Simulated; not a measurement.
# Ag: from a guess to a relaxed structure, part 2 of 2

Where does this trial cell of Ag go when cell and atoms are let free?

DFT PBE, scalar-relativistic, plane waves, PAW.

## 4. Final relaxation

The end of the coarse run is made exact in the group found at a tolerance of 0.06 Å and reduced to its primitive cell.

input.yaml

```yaml
crystal:
  lattice:
    - [0.0, 3.8640068124, 3.8640068124]
    - [3.8640068124, 0.0, 3.8640068124]
    - [3.8640068124, 3.8640068124, 0.0]
  atoms:
    - { symbol: Ag, position: [0.125, 0.125, 0.125] }
    - { symbol: Ag, position: [0.125, 0.125, 0.625] }
    - { symbol: Ag, position: [0.125, 0.625, 0.125] }
    - { symbol: Ag, position: [0.625, 0.125, 0.125] }
    - { symbol: Ag, position: [0.5, 0.5, 0.5] }
    - { symbol: Ag, position: [0.75, 0.75, 0.75] }
basis:
  ecutwfc: 420
kpoints:
  mp_grid: { grid: [8, 8, 8] }
hamiltonian:
  xc: pbe
scf:
  occupations: { method: gaussian, width: 0.1 }
output:
  forces: true
  stress: true
  eigenvalues: true
relax:
  adjacent_minimum: "off"
  f_tol: 0.01
  max_steps: 80
  cell: { stress_tol: 0.05 }
```

Command:

```console
dft run input.yaml --threads 1 --pin off --max-ram 2560MiB --backend cpu --events-out ev --progress --plain --runs-dir out
```

Log:

```text
Warning: RAYON_NUM_THREADS=1 ignored (pool sized by the plan → 1); use --threads N
Engine: dft, x86_64-unknown-linux-gnu
Pseudopotentials: kind: paw
Pseudopotential: Ag, paw, valence charge 19, recommended cutoff 420 eV (normal), Ag.paw
Functional definition: PBE
  parameter kappa = 0.804
  parameter beta = 0.06672455060314922
  exchange = pbe_x(kappa = kappa, mu = beta*pi^2/3)
  correlation = pbe_c(beta = beta)
Crystal: 6 atoms, lattice volume = 115.383 Å³
Basis set: ecut = 420 eV, 2229 PW (Γ), exchange–correlation on 80×80×80 points (8 copies of the dense FFT grid, shifted against one another)
Bands: 69, of which v1, the nominal top of the filled ones, is band 57 counted from 1 (56 counted from 0)
Symmetry: 48 space group operations
Space group: Fd-3m (ITA 227), of the structure as read, at distance tolerance 4.9e-5 Å
k-points: 29 of 512
Non-local potential: Ag, projectors of the file, l = 0: 3, l = 1: 2, l = 2: 2, l = 3: 1
PAW form: soft (Blöchl's): semilocal exchange-correlation on the pseudo side does not see the compensation charge
PAW one-centre angular grid: Ag, 590 points (default); XC on 64 Gauss nodes
Initial density: superposition of atomic densities (neutral atoms: chi_scale 0, normalization atom), corrected by the library's trained network
Initial wavefunctions: pseudopotential atomic-orbital guess
Functional: x = pbe(κ = 0.804, μ = 0.2195149727645171), c = pbe(β = 0.06672455060314922)
SCF iter   1: F=—  HF=-45542.446989 eV  |F-HF|=—  |Δ(HF+E_count)|=         —  Δρ=8.59e-4  dr2=4.28e-4  ethr=1.77e-3  ⟨swp⟩=5.1  Hψ=6139  notcnv=0  defer=64
preconditioner: auto → Resta (q_TF=auto, 2.723 Å⁻¹)  ε∞=8.7  [insulator: Δε(μ)=0.131 eV  Ē_g=10.153 eV  σ=0.100 eV  W_gap=0.64  n_scr=50 (ndim 8)  ℏωp=28.1 eV  f_vac=0.000  D(μ)=1.58/eV (n_scr^D=8)  ε∞_Penn≈8.7]
SCF iter   2: F=—  HF=-45542.449663 eV  |F-HF|=—  |Δ(HF+E_count)|=   2.67e-3  Δρ=5.06e-4  dr2=1.39e-4  ethr=3.75e-7  ⟨swp⟩=2.9  Hψ=4691  notcnv=0  defer=73
SCF iter   3: F=—  HF=-45542.449796 eV  |F-HF|=—  |Δ(HF+E_count)|=   1.33e-4  Δρ=1.21e-4  dr2=1.87e-5  ethr=1.22e-7  ⟨swp⟩=2.0  Hψ=2774  notcnv=0  defer=73
SCF iter   4: F=—  HF=-45542.449779 eV  |F-HF|=—  |Δ(HF+E_count)|=   1.70e-5  Δρ=4.13e-5  dr2=1.16e-6  ethr=1.64e-8  ⟨swp⟩=2.1  Hψ=2754  notcnv=0  defer=73
SCF iter   5: F=—  HF=-45542.449780 eV  |F-HF|=—  |Δ(HF+E_count)|=   4.11e-7  Δρ=1.48e-5  dr2=1.98e-7  ethr=1.02e-9  ⟨swp⟩=2.0  Hψ=2954  notcnv=0  defer=73
SCF iter   6: F=-45542.449780 eV  HF=-45542.449780 eV  |F-HF|=1.15e-8  |Δ(HF+E_count)|=   1.12e-7  Δρ=4.51e-6  dr2=2.64e-8  ethr=8.77e-11  ⟨swp⟩=9.2  Hψ=8658  notcnv=0
SCF 1 converged in 6 iterations: F = -45542.449780 eV  dr2 = 2.64e-8
relax step   1: F+E_penalty+E_count = -45542.44977964 eV  Δ(F+E_penalty+E_count) = +0.000e0 eV  max|allowed force component| = 7.710e-18 eV/Å  Δτ_max = 0.0000 Å  P = -0.278 GPa  Ω = 115.383 Å³  (6 SCF iters, dr2 threshold 1.00e-7 eV, accepted)
Crystal: 6 atoms, lattice volume = 114.830 Å³
Initial density: handed on by an earlier stage of this run
Initial wavefunctions: those handed on with the density
iter 1 solved again at ethr=8.15e-8 eV; its pass at ethr=3.10e-3 eV (dr2=9.30e-5 eV) is discarded
SCF iter   1: F=—  HF=-45542.450384 eV  |F-HF|=—  |Δ(HF+E_count)|=         —  Δρ=4.16e-4  dr2=2.34e-4  ethr=8.15e-8  ⟨swp⟩=2.0  Hψ=7389  notcnv=0
eigensolver tolerance schedule calibrated: the retry pair's looser diagonalisation under-reported the residual by θ = 0.60 (0.13/decade); ethr = c·dr2/N_el runs at the constant in force after the calibration composes with the one it found (an armed cap, an earlier calibration), c = 5.8e-2
preconditioner: auto → Resta (q_TF=auto, 2.725 Å⁻¹)  ε∞=8.6  [insulator: Δε(μ)=0.130 eV  Ē_g=10.183 eV  σ=0.100 eV  W_gap=0.63  n_scr=50 (ndim 8)  ℏωp=28.2 eV  f_vac=0.000  D(μ)=1.58/eV (n_scr^D=8)  ε∞_Penn≈8.6]
SCF iter   2: F=—  HF=-45542.450324 eV  |F-HF|=—  |Δ(HF+E_count)|=   6.06e-5  Δρ=1.47e-4  dr2=2.20e-5  ethr=8.15e-8  ⟨swp⟩=2.0  Hψ=2947  notcnv=0
SCF iter   3: F=—  HF=-45542.450316 eV  |F-HF|=—  |Δ(HF+E_count)|=   7.12e-6  Δρ=7.11e-5  dr2=4.28e-6  ethr=1.12e-8  ⟨swp⟩=2.2  Hψ=2840  notcnv=0
SCF iter   4: F=-45542.450316 eV  HF=-45542.450316 eV  |F-HF|=3.22e-8  |Δ(HF+E_count)|=   5.91e-8  Δρ=1.05e-5  dr2=6.82e-8  ethr=9.82e-11  ⟨swp⟩=2.9  Hψ=8602  notcnv=0
SCF 2 converged in 4 iterations: F = -45542.450316 eV  dr2 = 6.82e-8
relax step   2: F+E_penalty+E_count = -45542.45031641 eV  Δ(F+E_penalty+E_count) = -5.368e-4 eV  max|allowed force component| = 1.349e-17 eV/Å  Δτ_max = 0.0000 Å  P = +0.095 GPa  Ω = 114.830 Å³  energy of the carried Pulay correction = +2.170e-4 eV  (4 SCF iters, dr2 threshold 1.94e-7 eV, accepted)
Crystal: 6 atoms, lattice volume = 114.971 Å³
iter 1 solved again at ethr=5.34e-9 eV; its pass at ethr=3.10e-3 eV (dr2=6.09e-6 eV) is discarded
SCF iter   1: F=—  HF=-45542.450310 eV  |F-HF|=—  |Δ(HF+E_count)|=         —  Δρ=1.10e-4  dr2=1.58e-5  ethr=5.34e-9  ⟨swp⟩=2.0  Hψ=7377  notcnv=0
eigensolver tolerance schedule calibrated: the retry pair's looser diagonalisation under-reported the residual by θ = 0.61 (0.11/decade); ethr = c·dr2/N_el runs at the constant in force after the calibration composes with the one it found (an armed cap, an earlier calibration), c = 8.8e-2
preconditioner: auto → Resta (q_TF=auto, 2.724 Å⁻¹)  ε∞=8.6  [insulator: Δε(μ)=0.131 eV  Ē_g=10.179 eV  σ=0.100 eV  W_gap=0.63  n_scr=50 (ndim 8)  ℏωp=28.1 eV  f_vac=0.000  D(μ)=1.58/eV (n_scr^D=8)  ε∞_Penn≈8.6]
SCF iter   2: F=—  HF=-45542.450303 eV  |F-HF|=—  |Δ(HF+E_count)|=   7.01e-6  Δρ=3.59e-5  dr2=1.27e-6  ethr=5.34e-9  ⟨swp⟩=2.0  Hψ=2987  notcnv=0
SCF iter   3: F=—  HF=-45542.450303 eV  |F-HF|=—  |Δ(HF+E_count)|=   3.10e-7  Δρ=1.71e-5  dr2=2.26e-7  ethr=9.79e-10  ⟨swp⟩=1.0  Hψ=2001  notcnv=0
SCF iter   4: F=-45542.450303 eV  HF=-45542.450303 eV  |F-HF|=1.70e-9  |Δ(HF+E_count)|=   2.17e-8  Δρ=2.72e-6  dr2=4.05e-9  ethr=1.76e-11  ⟨swp⟩=2.0  Hψ=6838  notcnv=0
SCF 3 converged in 4 iterations: F = -45542.450303 eV  dr2 = 4.05e-9
relax step   3: F+E_penalty+E_count = -45542.45030259 eV  Δ(F+E_penalty+E_count) = +1.382e-5 eV  max|allowed force component| = 1.002e-17 eV/Å  Δτ_max = 0.0000 Å  P = -0.001 GPa  Ω = 114.971 Å³  energy of the carried Pulay correction = +1.617e-4 eV  (4 SCF iters, dr2 threshold 2.28e-8 eV, accepted)
Initial wavefunctions: pseudopotential atomic-orbital guess (no wavefunctions were taken with the density)
iter 1 solved again at ethr=1.06e-8 eV; its pass at ethr=3.10e-3 eV (dr2=1.20e-5 eV) is discarded
SCF iter   1: F=—  HF=-45542.450141 eV  |F-HF|=—  |Δ(HF+E_count)|=         —  Δρ=1.11e-5  dr2=2.36e-8  ethr=1.06e-8  ⟨swp⟩=3.5  Hψ=11464  notcnv=0
preconditioner: auto → Resta (q_TF=auto, 2.724 Å⁻¹)  ε∞=8.6  [insulator: Δε(μ)=0.131 eV  Ē_g=10.178 eV  σ=0.100 eV  W_gap=0.63  n_scr=50 (ndim 8)  ℏωp=28.1 eV  f_vac=0.000  D(μ)=1.58/eV (n_scr^D=8)  ε∞_Penn≈8.6]
SCF iter   2: F=—  HF=-45542.450126 eV  |F-HF|=—  |Δ(HF+E_count)|=   1.48e-5  Δρ=5.88e-6  dr2=8.17e-9  ethr=2.07e-11  ⟨swp⟩=2.2  Hψ=3617  notcnv=0
SCF iter   3: F=—  HF=-45542.450126 eV  |F-HF|=—  |Δ(HF+E_count)|=   6.16e-9  Δρ=1.61e-6  dr2=6.70e-10  ethr=7.16e-12  ⟨swp⟩=2.0  Hψ=2835  notcnv=0
SCF iter   4: F=—  HF=-45542.450126 eV  |F-HF|=—  |Δ(HF+E_count)|=  4.95e-10  Δρ=2.49e-7  dr2=7.16e-11  ethr=1.00e-12  ⟨swp⟩=2.0  Hψ=3471  notcnv=0
SCF iter   5: F=-45542.450126 eV  HF=-45542.450126 eV  |F-HF|=1.46e-11  |Δ(HF+E_count)|=  1.46e-11  Δρ=9.73e-8  dr2=7.99e-12  ethr=1.00e-12  ⟨swp⟩=5.0  Hψ=6523  notcnv=0
SCF 4 converged in 5 iterations: F = -45542.450126 eV  dr2 = 7.99e-12
relax step   4: F+E_penalty+E_count = -45542.45012643 eV  Δ(F+E_penalty+E_count) = +1.762e-4 eV  max|allowed force component| = 1.079e-17 eV/Å  Δτ_max = 0.0000 Å  P = +0.000 GPa  Ω = 114.971 Å³  stress off target by 4.04e-4 GPa  SCF on the basis re-selected at this cell (its energy is not comparable with the rows above)  (5 SCF iters)
basis re-selected at this cell: Δ(F+E_penalty+E_count) = +1.762e-4 eV, ΔP = +0.001 GPa vs the last step (what re-selecting the basis moved, of the pressure what is left beyond the Pulay correction that the steps carried, after the strain that the cell walked since its last selection, with what the two solves' SCF thresholds leave and, on support functions, any second-order correction that the steps lacked; it is no measure of the basis error at this ecutwfc). This SCF's stress stands 4.04e-4 GPa from its target on what of the cell is left free (relax.cell.stress_tol is 5.00e-2 GPa) and its largest allowed force component is 1.08e-17 eV/Å (relax.f_tol is 1.00e-2 eV/Å): within both
SCF converged after 5 iterations
Free energy (F): -45542.450126 eV
Harris-Foulkes:  -45542.450126 eV  (|F-HF|=1.46e-11)
Internal energy: -45542.442224 eV  (E = F + TS)
E sigma→0 (E₀):  -45542.446175 eV
Entropy (-TS):   -0.007902 eV (-1.317 meV/atom)
Fermi energy:    15.000503 eV
--- Per-component energies (eV) ---
  E_band       = -1656.155870
  E_kinetic    = 3162.156995
  E_local      = -14610.220851  (includes V_loc(G=0)·N_el)
  E_nonlocal   = 481.844232
  E_hartree    = 6594.140058
  E_xc         = -1106.783301
  E_vxc        = -1405.955339  (∫ρ·V_xc dr)
  E_paw        = -23413.940499  (= ΣΔE_a)
  E_vpaw       = -2472.263006  (= ΣTr[D̂ρ^β])
  E_aug_tail   = 0.001890  (compensation charges beyond the density's cutoff)
  E_ewald      = -16649.640748
  E_smearing   = -0.007902  (= −TS)
  E_closure    = 0.000000  (closes the sum)
  Σ components = -45542.450126   (vs F -45542.450126, Δ=0.00e0)
--- Forces (eV/Å), atoms counted from 1 ---
  atom   1  Ag     0.00000000     0.00000000    -0.00000000
  atom   2  Ag    -0.00000000     0.00000000     0.00000000
  atom   3  Ag    -0.00000000     0.00000000    -0.00000000
  atom   4  Ag    -0.00000000     0.00000000    -0.00000000
  atom   5  Ag    -0.00000000    -0.00000000     0.00000000
  atom   6  Ag     0.00000000     0.00000000    -0.00000000
  max |Σ_I F_I| component: 4.63e-18 eV/Å
--- Stress (GPa, compression-positive) ---
        0.000404       0.000000       0.000000
        0.000000       0.000404       0.000000
        0.000000      -0.000000       0.000404
  P = ⅓ Tr σ = 0.0004 GPa (0.004 kbar)
--- Band table (eV; the first three rows and the last of 29) ---
  k-point 0: bands = ["-76.9541", "-76.9279", "-76.9279", "-76.9279", "-76.5657", "-76.5646", "-40.6450", "-40.4849", "-40.4849", "-40.4849", "-40.4236", "-40.4236", "-40.3445", "-40.3445", "-40.3445", "-40.3349", "-40.3349", "-40.3349", "-40.0556", "-40.0556", "-40.0556", "-40.0471", "-40.0471", "-40.0471", "7.4596", "8.5049", "8.9386", "8.9386", "8.9386", "9.4979", "9.4979", "9.7717", "9.7717", "9.7717", "10.6418", "10.6418", "10.8155", "10.8155", "10.8155", "10.9992", "10.9992", "11.0800", "11.0800", "11.0800", "11.3666", "11.3666", "11.3666", "11.7875", "11.7875", "11.7875", "11.9380", "11.9380", "12.5725", "12.5725", "12.5725", "15.4259", "16.8297", "16.8297", "16.8297", "18.5855", "19.3212", "19.4290", "19.4290", "19.4290", "20.3749", "20.3749", "21.6162", "21.6162", "21.6162"]
  k-point 1: bands = ["-76.9534", "-76.9286", "-76.9279", "-76.9279", "-76.5657", "-76.5646", "-40.6386", "-40.4841", "-40.4822", "-40.4822", "-40.4222", "-40.4222", "-40.3517", "-40.3462", "-40.3462", "-40.3374", "-40.3374", "-40.3349", "-40.0556", "-40.0556", "-40.0553", "-40.0475", "-40.0471", "-40.0471", "7.5684", "8.6000", "8.9659", "8.9931", "8.9931", "9.5335", "9.5335", "9.7247", "9.7909", "9.7909", "10.6392", "10.6392", "10.8196", "10.8340", "10.8340", "10.9761", "10.9761", "11.0267", "11.0267", "11.0325", "11.3631", "11.4143", "11.4143", "11.6924", "11.7961", "11.7961", "11.8908", "11.8908", "12.4326", "12.4326", "12.5724", "15.0997", "16.0462", "16.8326", "16.8326", "18.8307", "19.1060", "19.3738", "19.3738", "20.0163", "20.0163", "20.5938", "22.2910", "22.5138", "22.5138"]
  k-point 2: bands = ["-76.9514", "-76.9306", "-76.9279", "-76.9279", "-76.5656", "-76.5647", "-40.6220", "-40.4815", "-40.4756", "-40.4756", "-40.4172", "-40.4172", "-40.3711", "-40.3552", "-40.3552", "-40.3401", "-40.3401", "-40.3349", "-40.0555", "-40.0555", "-40.0548", "-40.0483", "-40.0471", "-40.0471", "7.8519", "8.8778", "9.0447", "9.1285", "9.1285", "9.6375", "9.6375", "9.6401", "9.8623", "9.8623", "10.6162", "10.6162", "10.7286", "10.8044", "10.8044", "10.8715", "10.8715", "11.0072", "11.0407", "11.0407", "11.3544", "11.4156", "11.5016", "11.5016", "11.7361", "11.7361", "11.8204", "11.8204", "12.1365", "12.1365", "12.5724", "13.8088", "15.7269", "16.7742", "16.7742", "18.4478", "18.7816", "18.7816", "19.7450", "20.5690", "20.5690", "22.6931", "23.7418", "23.9899", "23.9899"]
  k-point 28: bands = ["-76.9410", "-76.9410", "-76.9279", "-76.9279", "-76.5652", "-76.5652", "-40.5387", "-40.5387", "-40.4426", "-40.4426", "-40.4079", "-40.4079", "-40.3927", "-40.3927", "-40.3583", "-40.3583", "-40.3536", "-40.3536", "-40.0561", "-40.0561", "-40.0513", "-40.0513", "-40.0469", "-40.0469", "9.1481", "9.1481", "9.4683", "9.4683", "9.6745", "9.6745", "9.7576", "9.7576", "10.1305", "10.1305", "10.3335", "10.3335", "10.4794", "10.4794", "10.6356", "10.6356", "10.8831", "10.8831", "11.1497", "11.1497", "11.3326", "11.3326", "11.3434", "11.3434", "11.5959", "11.5959", "11.7468", "11.7468", "11.7776", "11.7776", "12.7883", "12.7883", "13.1807", "13.1807", "18.2348", "18.2348", "19.2438", "19.2438", "23.4807", "23.4807", "24.2033", "24.2033", "24.2126", "24.2126", "24.4120"]
--- Relaxed structure (3 steps of the walk, 3 accepted, 1 SCFs on fresh bases) ---
  F+E_penalty+E_count = -45542.45012643 eV   max|allowed force component| = 1.079e-17 eV/Å   (the final SCF, on the basis selected at the relaxed cell)
  cell:  # Å, volume = 114.9706 Å³
    - [-2.2929174148030154e-34, 3.8593925220797343, 3.8593925220797343]
    - [3.8593925220797343, -3.1209153701485496e-34, 3.8593925220797343]
    - [3.8593925220797343, 3.8593925220797343, -1.9107645123358467e-35]
  atoms:
    - { symbol: Ag, position: [0.125, 0.125, 0.125] }
    - { symbol: Ag, position: [0.125, 0.125, 0.6250000000000001] }
    - { symbol: Ag, position: [0.125, 0.6250000000000001, 0.12499999999999994] }
    - { symbol: Ag, position: [0.6250000000000001, 0.125, 0.12499999999999994] }
    - { symbol: Ag, position: [0.5, 0.5, 0.5] }
    - { symbol: Ag, position: [0.7500000000000001, 0.7500000000000001, 0.7500000000000001] }
```

Wall time 75 s (1 thread of Intel Xeon at 2.50GHz (Skylake/Cascade Lake), shared host); peak memory 0.51 GiB.

Relaxation path:

```
step  E - E(step 1) (eV/cell)  largest force component (eV/Å)  pressure (GPa)  volume (Å³)
   1                   0.0000                          0.0000           -0.28       115.38
   2                  -0.0005                          0.0000            0.10       114.83
   3                  -0.0005                          0.0000            0.00       114.97
   4                  -0.0003                          0.0000            0.00       114.97
```

Step 1 is the start. Step 4 repeats the geometry before it on a plane-wave basis chosen anew for that cell, so its energy need not be comparable with the rows above.

Lengths and angles in the start's conventional setting:

|  | before | after | change |
| --- | --- | --- | --- |
| a (Å) | 7.728 | 7.719 | -0.1 % |
| b (Å) | 7.728 | 7.719 | -0.1 % |
| c (Å) | 7.728 | 7.719 | -0.1 % |
| volume (Å³/atom) | 19.23 | 19.16 | -0.4 % |
| shortest distance (Å) | 2.732 | 2.729 | -0.1 % |
| space group (0.01 Å) | Fd-3m | Fd-3m | same |

The run keeps the 48 symmetry operations of the start, so it could not have lowered the symmetry.

## 5. A run with other settings

input.yaml, as its differences from that of step 4:

```diff
@@ -15,3 +15,3 @@
 kpoints:
-  mp_grid: { grid: [8, 8, 8] }
+  mp_grid: { grid: [1, 1, 1] }
 hamiltonian:
@@ -20,6 +20,7 @@
   occupations: { method: gaussian, width: 0.1 }
+  max_iter: 80
 output:
   forces: true
+  eigenvalues: true
   stress: true
-  eigenvalues: true
 relax:
```

Command:

```console
dft run input.yaml --threads 1 --pin off --max-ram 2560MiB --backend cpu --events-out ev --progress --plain --runs-dir out
```

Log, shortened:

```text
Warning: RAYON_NUM_THREADS=1 ignored (pool sized by the plan → 1); use --threads N
[...]
[... 3 set-up lines as earlier in the session ...]
[...]
Crystal: 6 atoms, lattice volume = 115.383 Å³
Basis set: ecut = 420 eV, 2229 PW (Γ), exchange–correlation on 80×80×80 points (8 copies of the dense FFT grid, shifted against one another)
Bands: 69, of which v1, the nominal top of the filled ones, is band 57 counted from 1 (56 counted from 0)
[... 2 set-up lines as earlier in the session ...]
k-points: 1
[...]
SCF iter   1: F=—  HF=-45532.041952 eV  |F-HF|=—  |Δ(HF+E_count)|=         —  Δρ=2.01e-2  dr2=1.19e0  ethr=1.77e-3  ⟨swp⟩=5.0  Hψ=213  notcnv=0
[...]
  atom   6  Ag     0.00000000     0.00000000     0.00000000
[...]
--- Stress (GPa, compression-positive) ---
       -0.011928      -0.000000      -0.000000
       -0.000000      -0.011928      -0.000000
       -0.000000      -0.000000      -0.011928
  P = ⅓ Tr σ = -0.0119 GPa (-0.119 kbar)
--- Band table (eV) ---
[...]
--- Relaxed structure (4 steps of the walk, 4 accepted, 1 SCFs on fresh bases) ---
  F+E_penalty+E_count = -45532.37298314 eV   max|allowed force component| = 2.975e-26 eV/Å   (the final SCF, on the basis selected at the relaxed cell)
  cell:  # Å, volume = 134.5512 Å³
    - [1.1490462010119623e-33, 4.067108978039579, 4.067108978039579]
    - [4.067108978039579, 9.788687366320512e-34, 4.067108978039579]
    - [4.067108978039579, 4.067108978039579, 2.404378678022607e-34]
  atoms:
    - { symbol: Ag, position: [0.125, 0.125, 0.125] }
    - { symbol: Ag, position: [0.125, 0.125, 0.625] }
    - { symbol: Ag, position: [0.125, 0.625, 0.125] }
    - { symbol: Ag, position: [0.625, 0.125, 0.125] }
    - { symbol: Ag, position: [0.5, 0.5, 0.5] }
    - { symbol: Ag, position: [0.75, 0.75, 0.75] }
```

It took 7.8 s on 1 thread of Intel Xeon at 2.50GHz (Skylake/Cascade Lake), shared host; peak memory 0.34 GiB.

## 6. Can this result be trusted?

This run ends as converged. That alone doesn't make the input a sound one.

Look at the input: kpoints.mp_grid.grid is [1, 1, 1]. One k-point can't sample the Brillouin zone of so small a cell.

The way back: set kpoints.mp_grid.grid to [8, 8, 8].

```csv
run,ending,energy change,pressure (GPa),gap (eV),force (eV/Å),cycles,time
step 4,converged,0,0.0,0.00,0.00,-,75 s
altered,converged,+1.68 eV/atom,0.0,0.00,0.00,-,7.8 s
```

Changing the k-point mesh moves the energy by +1.68 eV/atom, and the final volume goes from 114.97 to 134.55 Å³. The energy is not variational in the mesh, so the sign tells nothing. Cost: 7.8 s against 75 s.

## 7. What came out

What follows sums up all 2 parts. Changes of volume or cell count from the first structure of part 1.

| quantity | value |
| --- | --- |
| symmetry at the end (tolerance 0.05 Å) | space group Fd-3m (No. 227) |
| conventional cell | a = 7.719 Å, b = 7.719 Å, c = 7.719 Å, α = 90.00°, β = 90.00°, γ = 90.00° |
| volume | 19.16 Å³/atom |
| energy over the standard state | +0.14 eV/atom |
| gap on the mesh | none (metal) |

In words: The space group Fd-3m (No. 227) is kept, and the volume per atom grows by 4.5 % from the first guess. It lies above the element's standard state, so it is metastable at best. No finished test with a distortion of lower symmetry is shown, so the end may be a saddle point.
